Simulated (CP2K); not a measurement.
# C7H11N (cyclohexanecarbonitrile): AM1

Aim: the energy difference between two shapes of C7H11N (cyclohexanecarbonitrile) at AM1, from 2 runs. 

Program for the calculation: CP2K 2026.2.

3 further runs of the same task are left out: 2 that didn't finish, 1 set aside as unsound or not needed.

### Step 1. The structure to begin with

The species is C7H11N (19 atoms), meant as a singlet with charge 0. As SMILES, `N#CC1CCCCC1`. Geometry: relaxed at GFN2-xTB. This is one conformer, not always the lowest.

Some bond lengths: N1–C2 1.143 Å, C2–C3 1.444 Å, C3–C4 1.537 Å, C4–C5 1.526 Å, C5–C6 1.526 Å, C6–C7 1.526 Å, C3–C8 1.536 Å, C7–C8 1.525 Å, C3–H9 1.098 Å, C4–H10 1.092 Å, C4–H11 1.091 Å, C5–H12 1.092 Å, C5–H13 1.092 Å, C6–H14 1.093 Å, C6–H15 1.091 Å, C7–H16 1.093 Å. Some angles: N1–C2–C3 179.8°, C2–C3–C4 110.0°, C2–C3–C8 110.1°, C4–C3–C8 110.6°, C3–C4–C5 110.7°, C4–C5–C6 110.5°, C5–C6–C7 110.3°, C6–C7–C8 110.5°, C3–C8–C7 110.7°, C2–C3–H9 107.1°.

### Step 2. A single-point energy at AM1

molecule.pdb reads:

```
HETATM    1 N    MOL A   1      -1.336   2.475   1.257  1.00  0.00           N
HETATM    2 C    MOL A   1      -0.862   1.435   1.290  1.00  0.00           C
HETATM    3 C    MOL A   1      -0.265   0.121   1.336  1.00  0.00           C
HETATM    4 C    MOL A   1       1.188   0.185   0.840  1.00  0.00           C
HETATM    5 C    MOL A   1       1.237   0.555  -0.640  1.00  0.00           C
HETATM    6 C    MOL A   1       0.434  -0.444  -1.468  1.00  0.00           C
HETATM    7 C    MOL A   1      -1.015  -0.481  -0.992  1.00  0.00           C
HETATM    8 C    MOL A   1      -1.084  -0.860   0.484  1.00  0.00           C
HETATM    9 H    MOL A   1      -0.280  -0.203   2.385  1.00  0.00           H
HETATM   10 H    MOL A   1       1.647  -0.795   0.989  1.00  0.00           H
HETATM   11 H    MOL A   1       1.747   0.915   1.428  1.00  0.00           H
HETATM   12 H    MOL A   1       2.275   0.573  -0.978  1.00  0.00           H
HETATM   13 H    MOL A   1       0.821   1.556  -0.776  1.00  0.00           H
HETATM   14 H    MOL A   1       0.876  -1.439  -1.367  1.00  0.00           H
HETATM   15 H    MOL A   1       0.471  -0.167  -2.523  1.00  0.00           H
HETATM   16 H    MOL A   1      -1.469   0.503  -1.134  1.00  0.00           H
HETATM   17 H    MOL A   1      -1.585  -1.202  -1.582  1.00  0.00           H
HETATM   18 H    MOL A   1      -2.123  -0.864   0.823  1.00  0.00           H
HETATM   19 H    MOL A   1      -0.677  -1.864   0.625  1.00  0.00           H
END
```

molecule.inp reads:

```
&GLOBAL
  PROJECT_NAME molecule
  RUN_TYPE ENERGY
  PRINT_LEVEL MEDIUM
&END

&FORCE_EVAL
  METHOD QS
  &DFT
    ! Quickstep
    &QS
      METHOD AM1
      EPS_DEFAULT 1.0E-10
      &SE
        &COULOMB
          CUTOFF [angstrom] 50
          RC_RANGE [angstrom] 0
        &END
        &EXCHANGE
          CUTOFF [angstrom] 50
          RC_RANGE [angstrom] 0
        &END
      &END
    &END
    ! no periodic images
    &POISSON
      PERIODIC NONE
      POISSON_SOLVER ANALYTIC
    &END
    &SCF
      SCF_GUESS ATOMIC
      EPS_SCF 1.0E-07
      MAX_SCF 80
      ADDED_MOS 2
      &DIAGONALIZATION
        ALGORITHM STANDARD
      &END
      &MIXING
        METHOD DIRECT_P_MIXING
        ALPHA 0.4
      &END
    &END
    &PRINT
      &MOMENTS
        PERIODIC F
        REFERENCE COM
        MAX_MOMENT 1
      &END
      &MO ON
        ENERGIES T
        OCCUPATION_NUMBERS T
        NDIGITS 6
        &EACH
          QS_SCF 0
        &END
        ADD_LAST NUMERIC
      &END
      &HIRSHFELD OFF
      &END
    &END
  &END
  ! structure
  &SUBSYS
    &CELL
      ABC 14.4 14.3 14.9
      PERIODIC NONE
    &END
    &TOPOLOGY
      COORD_FILE_NAME molecule.pdb
      COORD_FILE_FORMAT PDB
      CONN_FILE_FORMAT OFF
      &CENTER_COORDINATES
      &END
    &END
  &END
&END
```

Command:

```console
$ OMP_NUM_THREADS=1 cp2k.psmp -i molecule.inp > molecule.out 2>&1
```

Log:

```text
CP2K| version string:                                       CP2K version 2026.2
[...]
 GLOBAL| Method name                                                        CP2K
[...]
 GLOBAL| Run type                                                         ENERGY
[...]
                             - Atoms:                                         19
[...]
                             - Spherical basis functions:                     43
[...]
 Number of electrons:                                                         44
[...]
     1 P_Mix/Diag. 0.40E+00    0.0     0.89811980       -32.1538530502 -3.22E+01
[...]
    17 DIIS/Diag.  0.66E-07    0.0     0.00000004       -46.1243834858 -4.26E-13
  *** SCF run converged in    17 steps ***
  Core-core repulsion energy [eV]:                           4780.76304026100206
  Core Hamiltonian energy [eV]:                             -1923.07686401915021
  Two-electron integral energy [eV]:                        -8225.58896083992477
  Electronic energy [eV]:                                   -6035.87134443911236
  Total energy [eV]:                                        -1255.10830417811098
  Atomic reference energy [eV]:                              1255.10549987597892
  Heat of formation [kcal/mol]:                                -0.06466874857539
[...]
 SE_DIPOLE| Moment [Debye]         -1.23300833       2.61199557       0.20263972
 SE_DIPOLE| Derivative [a.u.]       0.00000000       0.00000000       0.00000000
 ENERGY| Total FORCE_EVAL ( QS ) energy [hartree]            -46.124383485763289
[...]
```

Run time: 0.44 s. Hardware: 1 thread of Arm Neoverse N1, shared host; peak memory 0.14 GiB.

### Step 3. The distorted shape

molecule.pdb reads:

```
HETATM    1 N    MOL A   1      -1.325   2.629   1.255  1.00  0.00           N
HETATM    2 C    MOL A   1      -0.859   1.603   1.442  1.00  0.00           C
HETATM    3 C    MOL A   1      -0.150   0.182   1.240  1.00  0.00           C
HETATM    4 C    MOL A   1       1.220   0.223   0.991  1.00  0.00           C
HETATM    5 C    MOL A   1       1.225   0.676  -0.557  1.00  0.00           C
HETATM    6 C    MOL A   1       0.256  -0.358  -1.463  1.00  0.00           C
HETATM    7 C    MOL A   1      -0.845  -0.401  -0.960  1.00  0.00           C
HETATM    8 C    MOL A   1      -1.023  -0.750   0.544  1.00  0.00           C
HETATM    9 H    MOL A   1      -0.228  -0.181   2.282  1.00  0.00           H
HETATM   10 H    MOL A   1       1.712  -0.743   1.027  1.00  0.00           H
HETATM   11 H    MOL A   1       1.702   1.046   1.461  1.00  0.00           H
HETATM   12 H    MOL A   1       2.292   0.439  -0.907  1.00  0.00           H
HETATM   13 H    MOL A   1       0.883   1.372  -0.824  1.00  0.00           H
HETATM   14 H    MOL A   1       0.759  -1.432  -1.416  1.00  0.00           H
HETATM   15 H    MOL A   1       0.482  -0.183  -2.711  1.00  0.00           H
HETATM   16 H    MOL A   1      -1.557   0.665  -1.069  1.00  0.00           H
HETATM   17 H    MOL A   1      -1.475  -1.208  -1.472  1.00  0.00           H
HETATM   18 H    MOL A   1      -2.092  -0.838   0.897  1.00  0.00           H
HETATM   19 H    MOL A   1      -0.582  -1.928   0.670  1.00  0.00           H
END
```

calc.inp reads:

```
&GLOBAL
  PROJECT_NAME calc
  RUN_TYPE ENERGY
  PRINT_LEVEL MEDIUM
&END GLOBAL

&FORCE_EVAL
  METHOD Quickstep
  &DFT
    &QS
      METHOD AM1
      EPS_DEFAULT 1.0E-10
      &SE
        &COULOMB
          CUTOFF [angstrom] 50
          RC_RANGE [angstrom] 0
        &END COULOMB
        &EXCHANGE
          CUTOFF [angstrom] 50
          RC_RANGE [angstrom] 0
        &END EXCHANGE
      &END SE
    &END QS
    &POISSON
      PERIODIC NONE
      POISSON_SOLVER ANALYTIC
    &END POISSON
    &SCF
      SCF_GUESS ATOMIC
      EPS_SCF 1.0E-07
      MAX_SCF 80
      ADDED_MOS 2
      &DIAGONALIZATION
        ALGORITHM STANDARD
      &END DIAGONALIZATION
      &MIXING
        METHOD DIRECT_P_MIXING
        ALPHA 0.4
      &END MIXING
    &END SCF
    &PRINT
      &MOMENTS
        PERIODIC F
        REFERENCE COM
        MAX_MOMENT 1
      &END MOMENTS
      &MO ON
        ENERGIES T
        OCCUPATION_NUMBERS T
        NDIGITS 6
        &EACH
          QS_SCF 0
        &END EACH
        ADD_LAST NUMERIC
      &END MO
      &HIRSHFELD OFF
      &END HIRSHFELD
    &END PRINT
  &END DFT
  &SUBSYS
    &CELL
      ABC 14.4 14.6 15
      PERIODIC NONE
    &END CELL
    &TOPOLOGY
      COORD_FILE_NAME molecule.pdb
      COORD_FILE_FORMAT PDB
      CONN_FILE_FORMAT OFF
      &CENTER_COORDINATES
      &END CENTER_COORDINATES
    &END TOPOLOGY
  &END SUBSYS
&END FORCE_EVAL
```

Command:

```console
$ OMP_NUM_THREADS=1 cp2k.psmp -i calc.inp -o calc.out
```

Log:

```text
CP2K| version string:                                       CP2K version 2026.2
[...]
 GLOBAL| Method name                                                        CP2K
[...]
 GLOBAL| Run type                                                         ENERGY
[...]
                             - Atoms:                                         19
[...]
                             - Spherical basis functions:                     43
[...]
 Number of electrons:                                                         44
[...]
     1 P_Mix/Diag. 0.40E+00    0.0     0.87832087       -32.0307034182 -3.20E+01
[...]
    16 DIIS/Diag.  0.64E-07    0.0     0.00000009       -45.8260906433 -1.15E-12
  *** SCF run converged in    16 steps ***
  Core-core repulsion energy [eV]:                           4782.44152555798610
  Core Hamiltonian energy [eV]:                             -1920.01089886740351
  Two-electron integral energy [eV]:                        -8218.84393966341850
  Electronic energy [eV]:                                   -6029.43286869911208
  Total energy [eV]:                                        -1246.99134314112621
  Atomic reference energy [eV]:                              1255.10549987597892
  Heat of formation [kcal/mol]:                               187.11691432483164
[...]
 SE_DIPOLE| Moment [Debye]         -1.33599490       3.02880291       0.35529101
 SE_DIPOLE| Derivative [a.u.]       0.00000000       0.00000000       0.00000000
 ENERGY| Total FORCE_EVAL ( QS ) energy [hartree]            -45.826090643334808
[...]
```

Run time: 0.44 s. Hardware: 1 thread of Arm Neoverse N1, shared host; peak memory 0.14 GiB.

### Step 4. Results

At AM1:

```
                              quantity           value
             first shape: total energy    -46.12438 Eh
            first shape: dipole moment          2.90 D
              first shape: HOMO energy       -11.36 eV
              first shape: LUMO energy         1.88 eV
            first shape: HOMO–LUMO gap        13.24 eV
        first shape: heat of formation   -0.1 kcal/mol
         distorted shape: total energy    -45.82609 Eh
        distorted shape: dipole moment          3.33 D
          distorted shape: HOMO energy       -10.16 eV
          distorted shape: LUMO energy         1.31 eV
        distorted shape: HOMO–LUMO gap        11.47 eV
    distorted shape: heat of formation  187.1 kcal/mol
energy change with the atoms displaced        8.117 eV
```

In words: With the atoms displaced the energy rises by 8.12 eV (187 kcal/mol). The first shape isn't relaxed at this level, so the change isn't measured from a minimum.
